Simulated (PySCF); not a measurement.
# C₄H₈OSi: core binding energies at several levels of theory, part 4 of 4

PySCF 2.14.0. Atoms count from 0.

**9. Core-electron binding energies: SCAN, X2C**

What the job is given:

```
{"job": {"kind": "xps", "basis": "def2-TZVP"}, "charge": 0, "multiplicity": 1}
Si     2.393774    -0.136215     0.452247
O      0.915556     0.656385     0.271645
C     -0.258679     0.018997     0.206026
C     -0.681786    -1.258548     0.265185
C     -2.128393    -0.849849     0.085940
C     -1.618574     0.622697     0.020272
H      2.610134    -1.073205    -0.689192
H      2.409467    -0.901856     1.733244
H      3.420632     0.936550     0.461646
H     -0.191708    -2.226078     0.391498
H     -2.796968    -1.059307     0.937499
H     -2.616213    -1.201170    -0.838662
H     -1.962070     1.276844     0.837794
H     -1.781845     1.135548    -0.941353
```

With the program's defaults for keys left out, this is: delta-SCF UKS SCAN, def2-TZVP on the ionised atom, pcseg-1 elsewhere, spin-free X2C.

The log of the run:

```text
ground state, core basis on atom 0 (Si), 147 functions
  cycle   1  E = -522.36900085  |g| = 6.32e-01
  cycle   2  E = -522.22401119  |g| = 1.05e+00
  cycle   3  E = -522.44962307  |g| = 1.76e-01
  cycle   4  E = -522.45523772  |g| = 7.47e-02
  cycle   5  E = -522.45656681  |g| = 2.78e-02
  cycle   6  E = -522.45676988  |g| = 7.55e-03
  cycle   7  E = -522.45678346  |g| = 1.05e-03
  cycle   8  E = -522.45678186  |g| = 6.35e-04
  cycle   9  E = -522.45678288  |g| = 7.71e-05
  E(ground) = -522.45899601 Eh
hole in Si 1s of atom 0
  cycle   1  E = -453.48021788  |g| = 2.95e+00
  cycle   2  E = -452.51370170  |g| = 1.97e+00
  cycle   3  E = -453.01312905  |g| = 1.54e+00
  cycle   4  E = -454.27121926  |g| = 5.15e-01
  cycle   5  E = -454.33330446  |g| = 4.26e-01
  cycle   6  E = -454.40305351  |g| = 1.12e-01
  cycle   7  E = -454.40883303  |g| = 4.54e-02
  cycle   8  E = -454.40981736  |g| = 1.79e-02
  cycle   9  E = -454.40997830  |g| = 2.79e-03
  cycle  10  E = -454.40998281  |g| = 9.94e-04
  cycle  11  E = -454.40998418  |g| = 3.65e-04
  E(ion) = -454.41988727 Eh   <S^2> = 0.7521   hole on atom = 1.000   binding energy = 1851.438 eV
hole in Si 2p of atom 0
  cycle   1  E = -518.15613687  |g| = 1.18e+00
  cycle   2  E = -516.98109000  |g| = 1.39e+00
  cycle   3  E = -518.12046000  |g| = 7.63e-01
  cycle   4  E = -518.43017012  |g| = 2.40e-01
  cycle   5  E = -518.44224585  |g| = 2.39e-01
  cycle   6  E = -518.46575149  |g| = 6.25e-02
  cycle   7  E = -518.46759012  |g| = 2.51e-02
  cycle   8  E = -518.46787353  |g| = 8.70e-03
  cycle   9  E = -518.46791219  |g| = 1.53e-03
  cycle  10  E = -518.46791257  |g| = 5.62e-04
  cycle  11  E = -518.46791410  |g| = 1.17e-04
  E(ion) = -518.48178126 Eh   <S^2> = 0.7515   hole on atom = 1.003   binding energy = 108.226 eV
  2p3/2 = 107.973 eV   2p1/2 = 108.586 eV
ground state, core basis on atom 1 (O), 145 functions
  cycle   1  E = -522.45608211  |g| = 6.17e-02
  cycle   2  E = -522.45334781  |g| = 1.31e-01
  cycle   3  E = -522.45673911  |g| = 1.58e-02
  cycle   4  E = -522.45680029  |g| = 5.94e-03
  cycle   5  E = -522.45680726  |g| = 1.28e-03
  cycle   6  E = -522.45680931  |g| = 3.93e-04
  E(ground) = -522.49739282 Eh
hole in O 1s of atom 1
  cycle   1  E = -501.82866810  |g| = 2.14e+00
  cycle   2  E = -500.88115134  |g| = 2.23e+00
  cycle   3  E = -502.27311240  |g| = 8.33e-01
  cycle   4  E = -502.47717767  |g| = 5.51e-01
  cycle   5  E = -502.63571772  |g| = 1.01e-01
  cycle   6  E = -502.63930446  |g| = 4.38e-02
  cycle   7  E = -502.64029489  |g| = 6.10e-03
  cycle   8  E = -502.64032062  |g| = 2.09e-03
  cycle   9  E = -502.64032733  |g| = 1.56e-03
  cycle  10  E = -502.64033163  |g| = 1.13e-03
  cycle  11  E = -502.64033908  |g| = 9.17e-04
  cycle  12  E = -502.64034932  |g| = 5.49e-04
  cycle  13  E = -502.64035279  |g| = 2.31e-04
  E(ion) = -502.68169719 Eh   <S^2> = 0.7659   hole on atom = 1.000   binding energy = 539.213 eV
ground state, core basis on atom 2 (C), 145 functions
  cycle   1  E = -522.43079716  |g| = 9.27e-02
  cycle   2  E = -522.42579659  |g| = 1.84e-01
  cycle   3  E = -522.43222476  |g| = 1.98e-02
  cycle   4  E = -522.43232667  |g| = 5.71e-03
  cycle   5  E = -522.43233532  |g| = 6.49e-04
  cycle   6  E = -522.43233533  |g| = 3.65e-04
  E(ground) = -522.47637837 Eh
hole in C 1s of atom 2
  cycle   1  E = -511.13190605  |g| = 1.48e+00
  cycle   2  E = -509.83473542  |g| = 2.09e+00
  cycle   3  E = -511.53823950  |g| = 5.61e-01
  cycle   4  E = -511.58975467  |g| = 4.51e-01
  cycle   5  E = -511.68693996  |g| = 1.28e-01
  cycle   6  E = -511.69370087  |g| = 3.50e-02
  cycle   7  E = -511.69446114  |g| = 1.29e-02
  cycle   8  E = -511.69480841  |g| = 8.45e-03
  cycle   9  E = -511.69499808  |g| = 6.41e-03
  cycle  10  E = -511.69508699  |g| = 3.83e-03
  cycle  11  E = -511.69510152  |g| = 1.07e-03
  cycle  12  E = -511.69510702  |g| = 5.99e-04
  cycle  13  E = -511.69510621  |g| = 2.42e-04
  E(ion) = -511.73754182 Eh   <S^2> = 0.8429   hole on atom = 1.000   binding energy = 292.219 eV
ground state, core basis on atom 3 (C), 145 functions
  cycle   1  E = -522.42953389  |g| = 2.65e-02
  cycle   2  E = -522.42904494  |g| = 5.02e-02
  cycle   3  E = -522.42969106  |g| = 9.27e-03
  cycle   4  E = -522.42970977  |g| = 3.94e-03
  cycle   5  E = -522.42971202  |g| = 9.66e-04
  cycle   6  E = -522.42971040  |g| = 2.83e-04
  E(ground) = -522.47360792 Eh
hole in C 1s of atom 3
  cycle   1  E = -511.19857099  |g| = 1.48e+00
  cycle   2  E = -510.24475174  |g| = 1.88e+00
  cycle   3  E = -511.58882769  |g| = 6.41e-01
  cycle   4  E = -511.70200104  |g| = 4.04e-01
  cycle   5  E = -511.76410720  |g| = 9.02e-02
  cycle   6  E = -511.76742202  |g| = 2.65e-02
  cycle   7  E = -511.76780138  |g| = 7.73e-03
  cycle   8  E = -511.76784594  |g| = 4.43e-03
  cycle   9  E = -511.76786263  |g| = 2.24e-03
  cycle  10  E = -511.76787168  |g| = 1.29e-03
  cycle  11  E = -511.76787291  |g| = 2.49e-04
  E(ion) = -511.81085785 Eh   <S^2> = 0.7811   hole on atom = 1.000   binding energy = 290.148 eV
ground state, core basis on atom 4 (C), 145 functions
  cycle   1  E = -522.42857528  |g| = 2.46e-02
  cycle   2  E = -522.42814031  |g| = 4.67e-02
  cycle   3  E = -522.42870469  |g| = 9.51e-03
  cycle   4  E = -522.42872518  |g| = 2.84e-03
  cycle   5  E = -522.42873014  |g| = 6.67e-04
  cycle   6  E = -522.42872674  |g| = 3.07e-04
  E(ground) = -522.47191108 Eh
hole in C 1s of atom 4
  cycle   1  E = -511.18191603  |g| = 1.47e+00
  cycle   2  E = -510.43115005  |g| = 1.76e+00
  cycle   3  E = -511.62113772  |g| = 4.98e-01
  cycle   4  E = -511.65473633  |g| = 4.14e-01
  cycle   5  E = -511.73287674  |g| = 5.91e-02
  cycle   6  E = -511.73424105  |g| = 2.29e-02
  cycle   7  E = -511.73451880  |g| = 7.11e-03
  cycle   8  E = -511.73454457  |g| = 4.17e-03
  cycle   9  E = -511.73455759  |g| = 1.99e-03
  cycle  10  E = -511.73456455  |g| = 7.46e-04
  cycle  11  E = -511.73456623  |g| = 4.18e-04
  E(ion) = -511.77677645 Eh   <S^2> = 0.7700   hole on atom = 1.000   binding energy = 291.029 eV
ground state, core basis on atom 5 (C), 145 functions
  cycle   1  E = -522.42835275  |g| = 2.22e-02
  cycle   2  E = -522.42821919  |g| = 3.12e-02
  cycle   3  E = -522.42845587  |g| = 7.23e-03
  cycle   4  E = -522.42846581  |g| = 4.03e-03
  cycle   5  E = -522.42846813  |g| = 5.34e-04
  cycle   6  E = -522.42846847  |g| = 2.55e-04
  E(ground) = -522.47212081 Eh
hole in C 1s of atom 5
  cycle   1  E = -511.18115619  |g| = 1.47e+00
  cycle   2  E = -510.42564939  |g| = 1.76e+00
  cycle   3  E = -511.63315267  |g| = 4.61e-01
  cycle   4  E = -511.68457953  |g| = 2.98e-01
  cycle   5  E = -511.72918969  |g| = 8.57e-02
  cycle   6  E = -511.73174187  |g| = 4.89e-02
  cycle   7  E = -511.73270069  |g| = 8.85e-03
  cycle   8  E = -511.73274282  |g| = 4.20e-03
  cycle   9  E = -511.73276185  |g| = 1.76e-03
  cycle  10  E = -511.73276669  |g| = 9.23e-04
  cycle  11  E = -511.73277008  |g| = 5.41e-04
  cycle  12  E = -511.73277048  |g| = 4.04e-04
  E(ion) = -511.77539076 Eh   <S^2> = 0.7702   hole on atom = 1.000   binding energy = 291.073 eV
```

Run time: 76 s. Hardware: 1 thread of Arm Neoverse N1, shared host; peak memory 0.51 GiB.

Binding energies by hole, beside the orbital energy of the ground state; the difference holds orbital relaxation and, for a density functional, its self-interaction error:

```csv
hole,stands for,environment,ΔSCF (eV; 2p as the shell's mean),−ε (eV),⟨S²⟩
Si1s on Si0,Si0,"silicon bonded to O, 3 H",1851.44,1795.2,0.752
Si2p on Si0,Si0,"silicon bonded to O, 3 H",108.18,97.1,0.751
O1s on O1,O1,"oxygen bonded to C, Si",539.21,517.3,0.766
C1s on C2,C2,alkene carbon bearing oxygen,292.22,275.1,0.843
C1s on C3,C3,β carbon of an enol-ether or enamine type C=C,290.15,273.2,0.781
C1s on C4,C4,allylic sp3 CH2,291.03,273.7,0.770
C1s on C5,C5,allylic sp3 CH2,291.07,273.7,0.770
```

With the spin-orbit splitting: Si0 2p3/2 107.97, 2p1/2 108.59 eV. The table gives each 2p level as the mean over the whole 2p shell (two parts 2p3/2, one part 2p1/2), which differs a little from the single hole in the log.

**10. Core holes by ΔSCF: SCAN, non-relativistic**

Settings changed since step 9:

```diff
@@ -1,2 +1,2 @@
-{"job": {"kind": "xps", "basis": "def2-TZVP"}, "charge": 0, "multiplicity": 1}
+{"job": {"kind": "xps", "x2c": false}, "charge": 0, "multiplicity": 1}
 Si     2.393774    -0.136215     0.452247
```

Method: delta-SCF UKS SCAN, pcX-2 on the ionised atom, pcseg-1 elsewhere, non-relativistic.

The log of the run:

```text
ground state, core basis on atom 0 (Si), 170 functions
  cycle   1  E = -521.72213654  |g| = 6.95e-01
  cycle   2  E = -521.58343931  |g| = 1.04e+00
  cycle   3  E = -521.80150977  |g| = 2.01e-01
  cycle   4  E = -521.80502894  |g| = 1.39e-01
  cycle   5  E = -521.80982289  |g| = 3.38e-02
  cycle   6  E = -521.81011527  |g| = 9.89e-03
  cycle   7  E = -521.81014056  |g| = 1.07e-03
  cycle   8  E = -521.81014031  |g| = 8.30e-04
  cycle   9  E = -521.81014003  |g| = 8.05e-05
  E(ground) = -521.81307266 Eh
hole in Si 1s of atom 0
  cycle   1  E = -453.02160138  |g| = 4.32e+00
  cycle   2  E = -452.05528597  |g| = 2.37e+00
  cycle   3  E = -452.02858476  |g| = 1.85e+00
  cycle   4  E = -453.89019172  |g| = 6.24e-01
  cycle   5  E = -453.95811197  |g| = 5.12e-01
  cycle   6  E = -454.05462876  |g| = 1.46e-01
  cycle   7  E = -454.06457889  |g| = 5.45e-02
  cycle   8  E = -454.06589474  |g| = 2.56e-02
  cycle   9  E = -454.06622215  |g| = 4.33e-03
  cycle  10  E = -454.06623121  |g| = 1.47e-03
  cycle  11  E = -454.06623236  |g| = 5.56e-04
  cycle  12  E = -454.06623186  |g| = 1.37e-04
  E(ion) = -454.07568992 Eh   <S^2> = 0.7524   hole on atom = 1.000   binding energy = 1843.228 eV
hole in Si 2p of atom 0
  cycle   1  E = -517.51359716  |g| = 1.22e+00
  cycle   2  E = -516.32242379  |g| = 1.48e+00
  cycle   3  E = -517.49131883  |g| = 7.64e-01
  cycle   4  E = -517.79572580  |g| = 2.40e-01
  cycle   5  E = -517.80513199  |g| = 2.41e-01
  cycle   6  E = -517.82874993  |g| = 6.22e-02
  cycle   7  E = -517.83057415  |g| = 2.46e-02
  cycle   8  E = -517.83084139  |g| = 9.03e-03
  cycle   9  E = -517.83088311  |g| = 1.53e-03
  cycle  10  E = -517.83088385  |g| = 6.33e-04
  cycle  11  E = -517.83088472  |g| = 1.45e-04
  E(ion) = -517.84435068 Eh   <S^2> = 0.7517   hole on atom = 1.003   binding energy = 107.994 eV
  2p3/2 = 107.742 eV   2p1/2 = 108.361 eV
ground state, core basis on atom 1 (O), 159 functions
  cycle   1  E = -521.79997849  |g| = 6.93e-02
  cycle   2  E = -521.79816550  |g| = 1.06e-01
  cycle   3  E = -521.80028150  |g| = 3.13e-02
  cycle   4  E = -521.80045624  |g| = 1.33e-02
  cycle   5  E = -521.80050199  |g| = 2.82e-03
  cycle   6  E = -521.80050294  |g| = 4.47e-04
  E(ground) = -521.84093768 Eh
hole in O 1s of atom 1
  cycle   1  E = -501.18743032  |g| = 2.23e+00
  cycle   2  E = -500.20132731  |g| = 2.46e+00
  cycle   3  E = -501.71363961  |g| = 7.69e-01
  cycle   4  E = -501.83040688  |g| = 5.97e-01
  cycle   5  E = -502.01962847  |g| = 9.00e-02
  cycle   6  E = -502.02215076  |g| = 4.54e-02
  cycle   7  E = -502.02321755  |g| = 6.61e-03
  cycle   8  E = -502.02324273  |g| = 2.23e-03
  cycle   9  E = -502.02324784  |g| = 1.54e-03
  cycle  10  E = -502.02325214  |g| = 1.10e-03
  cycle  11  E = -502.02326083  |g| = 8.96e-04
  cycle  12  E = -502.02326862  |g| = 5.59e-04
  cycle  13  E = -502.02327422  |g| = 2.19e-04
  E(ion) = -502.06410033 Eh   <S^2> = 0.7665   hole on atom = 1.000   binding energy = 538.155 eV
ground state, core basis on atom 2 (C), 159 functions
  cycle   1  E = -521.77224951  |g| = 9.91e-02
  cycle   2  E = -521.76731976  |g| = 1.83e-01
  cycle   3  E = -521.77360211  |g| = 2.39e-02
  cycle   4  E = -521.77365449  |g| = 1.99e-02
  cycle   5  E = -521.77375787  |g| = 1.36e-03
  cycle   6  E = -521.77375743  |g| = 4.59e-04
  E(ground) = -521.81750939 Eh
hole in C 1s of atom 2
  cycle   1  E = -510.47473938  |g| = 1.52e+00
  cycle   2  E = -509.09892630  |g| = 2.27e+00
  cycle   3  E = -510.93876488  |g| = 4.90e-01
  cycle   4  E = -510.94477437  |g| = 4.66e-01
  cycle   5  E = -511.04735056  |g| = 1.24e-01
  cycle   6  E = -511.05349428  |g| = 3.16e-02
  cycle   7  E = -511.05412104  |g| = 1.40e-02
  cycle   8  E = -511.05442551  |g| = 8.10e-03
  cycle   9  E = -511.05458034  |g| = 6.11e-03
  cycle  10  E = -511.05465895  |g| = 3.55e-03
  cycle  11  E = -511.05467516  |g| = 1.04e-03
  cycle  12  E = -511.05467632  |g| = 6.29e-04
  cycle  13  E = -511.05467651  |g| = 2.50e-04
  E(ion) = -511.09725115 Eh   <S^2> = 0.8447   hole on atom = 1.000   binding energy = 291.713 eV
ground state, core basis on atom 3 (C), 159 functions
  cycle   1  E = -521.77116240  |g| = 4.36e-02
  cycle   2  E = -521.77080524  |g| = 4.32e-02
  cycle   3  E = -521.77107057  |g| = 2.91e-02
  cycle   4  E = -521.77127420  |g| = 9.59e-03
  cycle   5  E = -521.77129372  |g| = 1.27e-03
  cycle   6  E = -521.77129456  |g| = 3.44e-04
  E(ground) = -521.81486081 Eh
hole in C 1s of atom 3
  cycle   1  E = -510.54264680  |g| = 1.52e+00
  cycle   2  E = -509.53703346  |g| = 2.04e+00
  cycle   3  E = -510.99151664  |g| = 5.75e-01
  cycle   4  E = -511.04742190  |g| = 4.52e-01
  cycle   5  E = -511.12585178  |g| = 8.70e-02
  cycle   6  E = -511.12863272  |g| = 2.69e-02
  cycle   7  E = -511.12899362  |g| = 9.96e-03
  cycle   8  E = -511.12905255  |g| = 4.22e-03
  cycle   9  E = -511.12906379  |g| = 2.11e-03
  cycle  10  E = -511.12907074  |g| = 1.04e-03
  cycle  11  E = -511.12907251  |g| = 2.32e-04
  E(ion) = -511.17204062 Eh   <S^2> = 0.7816   hole on atom = 1.000   binding energy = 289.606 eV
ground state, core basis on atom 4 (C), 159 functions
  cycle   1  E = -521.77012212  |g| = 4.27e-02
  cycle   2  E = -521.76982507  |g| = 3.93e-02
  cycle   3  E = -521.77000423  |g| = 2.95e-02
  cycle   4  E = -521.77021622  |g| = 9.26e-03
  cycle   5  E = -521.77023628  |g| = 7.63e-04
  cycle   6  E = -521.77023543  |g| = 3.12e-04
  E(ground) = -521.81314453 Eh
hole in C 1s of atom 4
  cycle   1  E = -510.52535297  |g| = 1.51e+00
  cycle   2  E = -509.72561051  |g| = 1.92e+00
  cycle   3  E = -511.00703938  |g| = 4.45e-01
  cycle   4  E = -511.01106090  |g| = 4.23e-01
  cycle   5  E = -511.09200004  |g| = 6.79e-02
  cycle   6  E = -511.09364399  |g| = 2.23e-02
  cycle   7  E = -511.09388180  |g| = 9.63e-03
  cycle   8  E = -511.09392619  |g| = 4.76e-03
  cycle   9  E = -511.09393903  |g| = 1.97e-03
  cycle  10  E = -511.09394567  |g| = 8.93e-04
  cycle  11  E = -511.09394540  |g| = 4.09e-04
  E(ion) = -511.13621506 Eh   <S^2> = 0.7718   hole on atom = 1.000   binding energy = 290.534 eV
ground state, core basis on atom 5 (C), 159 functions
  cycle   1  E = -521.76988391  |g| = 4.15e-02
  cycle   2  E = -521.76977659  |g| = 2.78e-02
  cycle   3  E = -521.76984514  |g| = 2.18e-02
  cycle   4  E = -521.76994386  |g| = 1.00e-02
  cycle   5  E = -521.76997132  |g| = 5.29e-04
  cycle   6  E = -521.76997037  |g| = 2.60e-04
  E(ground) = -521.81331492 Eh
hole in C 1s of atom 5
  cycle   1  E = -510.52464435  |g| = 1.51e+00
  cycle   2  E = -509.72245389  |g| = 1.92e+00
  cycle   3  E = -511.01734044  |g| = 4.09e-01
  cycle   4  E = -511.04451616  |g| = 2.98e-01
  cycle   5  E = -511.08826079  |g| = 8.95e-02
  cycle   6  E = -511.09089818  |g| = 5.13e-02
  cycle   7  E = -511.09194273  |g| = 9.96e-03
  cycle   8  E = -511.09198834  |g| = 5.45e-03
  cycle   9  E = -511.09200986  |g| = 1.81e-03
  cycle  10  E = -511.09201791  |g| = 1.03e-03
  cycle  11  E = -511.09202029  |g| = 5.80e-04
  cycle  12  E = -511.09202337  |g| = 4.13e-04
  E(ion) = -511.13472759 Eh   <S^2> = 0.7721   hole on atom = 1.000   binding energy = 290.579 eV
```

Run time: 79 s. Hardware: 1 thread of Arm Neoverse N1, shared host; peak memory 0.59 GiB.

Binding energies by hole, beside the orbital energy of the ground state; the difference holds orbital relaxation and, for a density functional, its self-interaction error:

```csv
hole,stands for,environment,ΔSCF (eV; 2p as the shell's mean),−ε (eV),⟨S²⟩
Si1s on Si0,Si0,"silicon bonded to O, 3 H",1843.23,1790.0,0.752
Si2p on Si0,Si0,"silicon bonded to O, 3 H",107.95,97.0,0.752
O1s on O1,O1,"oxygen bonded to C, Si",538.16,517.0,0.766
C1s on C2,C2,alkene carbon bearing oxygen,291.71,275.1,0.845
C1s on C3,C3,β carbon of an enol-ether or enamine type C=C,289.61,273.2,0.782
C1s on C4,C4,allylic sp3 CH2,290.53,273.7,0.772
C1s on C5,C5,allylic sp3 CH2,290.58,273.7,0.772
```

With the spin-orbit splitting: Si0 2p3/2 107.74, 2p1/2 108.36 eV. The table gives each 2p level as the mean over the whole 2p shell (two parts 2p3/2, one part 2p1/2), which differs a little from the single hole in the log.

**11. Summary of results**

This closing draws on all 4 parts.

| quantity | value |
| --- | --- |
| point group | Cs |
| rotational constants (main isotopes) | 9.11, 1.59, 1.40 GHz |
| C1s binding energies, SCAN/pcX-2 | C2 291.81, C5 290.68, C4 290.64, C3 289.71 eV |
| Si1s binding energies, SCAN/pcX-2 | Si0 1847.58 eV |
| Si2p binding energies, SCAN/pcX-2 | Si0 107.91 eV |
| O1s binding energies, SCAN/pcX-2 | O1 538.53 eV |
| C1s binding energies, B3LYP/pcX-2 | C2 291.91, C5 290.75, C4 290.72, C3 289.83 eV |
| Si1s binding energies, B3LYP/pcX-2 | Si0 1846.28 eV |
| Si2p binding energies, B3LYP/pcX-2 | Si0 107.92 eV |
| O1s binding energies, B3LYP/pcX-2 | O1 538.29 eV |
| C1s binding energies, PBE0/pcX-2 | C2 291.40, C5 290.23, C4 290.21, C3 289.31 eV |
| Si1s binding energies, PBE0/pcX-2 | Si0 1845.40 eV |
| Si2p binding energies, PBE0/pcX-2 | Si0 107.56 eV |
| O1s binding energies, PBE0/pcX-2 | O1 537.83 eV |
| C1s binding energies, PBE/pcX-2 | C2 290.91, C5 289.84, C4 289.82, C3 288.92 eV |
| Si1s binding energies, PBE/pcX-2 | Si0 1844.20 eV |
| Si2p binding energies, PBE/pcX-2 | Si0 107.19 eV |
| O1s binding energies, PBE/pcX-2 | O1 537.56 eV |
| C1s binding energies, HF/pcX-2 (standing for 2 of 4 atoms) | C4 290.46, C3 289.46 eV |
| Si1s binding energies, HF/pcX-2 | Si0 1848.64 eV |
| Si2p binding energies, HF/pcX-2 | Si0 107.47 eV |
| O1s binding energies, HF/pcX-2 | O1 537.80 eV |
| C1s binding energies, SCAN/pcX-1 | C2 291.86, C5 290.70, C4 290.64, C3 289.74 eV |
| Si1s binding energies, SCAN/pcX-1 | Si0 1847.69 eV |
| Si2p binding energies, SCAN/pcX-1 | Si0 108.12 eV |
| O1s binding energies, SCAN/pcX-1 | O1 538.65 eV |
| C1s binding energies, SCAN/def2-TZVP | C2 292.22, C5 291.07, C4 291.03, C3 290.15 eV |
| Si1s binding energies, SCAN/def2-TZVP | Si0 1851.44 eV |
| Si2p binding energies, SCAN/def2-TZVP | Si0 108.18 eV |
| O1s binding energies, SCAN/def2-TZVP | O1 539.21 eV |
| C1s binding energies, SCAN/pcX-2, non-relativistic | C2 291.71, C5 290.58, C4 290.53, C3 289.61 eV |
| Si1s binding energies, SCAN/pcX-2, non-relativistic | Si0 1843.23 eV |
| Si2p binding energies, SCAN/pcX-2, non-relativistic | Si0 107.95 eV |
| O1s binding energies, SCAN/pcX-2, non-relativistic | O1 538.16 eV |

What this shows: Single values in the summary come from the first sound run of each kind (SCAN/pcX-2), which need not be the best level. The start of the PBE0/def2-SVP relaxation was shaken at random by about 0.01 Å, so part of the energy gained, and of the first lengths quoted, undoes that. Relaxing lowered the energy by 0.248 eV in 6 steps; the close pair that moved most is Si0–H7, from 1.440 to 1.492 Å. No frequency check was run at this level, so the end point may be a saddle. At SCAN/pcX-2: C2 (alkene carbon bearing oxygen) binds its C1s electron 2.11 eV more tightly than C3 (β carbon of an enol-ether or enamine type C=C). At B3LYP/pcX-2: The C1s levels kept as sound span 2.08 eV, from C3 (β carbon of an enol-ether or enamine type C=C) up to C2 (alkene carbon bearing oxygen). At PBE0/pcX-2: The C1s levels kept as sound span 2.09 eV, from C3 (β carbon of an enol-ether or enamine type C=C) up to C2 (alkene carbon bearing oxygen). At PBE/pcX-2: The C1s levels kept as sound span 1.99 eV, from C3 (β carbon of an enol-ether or enamine type C=C) up to C2 (alkene carbon bearing oxygen). At HF/pcX-2: The C1s levels kept as sound span 1.00 eV, from C3 (β carbon of an enol-ether or enamine type C=C) up to C4 (allylic sp3 CH2). Only 2 of the 4 C atoms are covered by sound results. At SCAN/pcX-1: C2 (alkene carbon bearing oxygen) binds its C1s electron 2.13 eV more tightly than C3 (β carbon of an enol-ether or enamine type C=C). At SCAN/def2-TZVP: C2 (alkene carbon bearing oxygen) binds its C1s electron 2.07 eV more tightly than C3 (β carbon of an enol-ether or enamine type C=C).
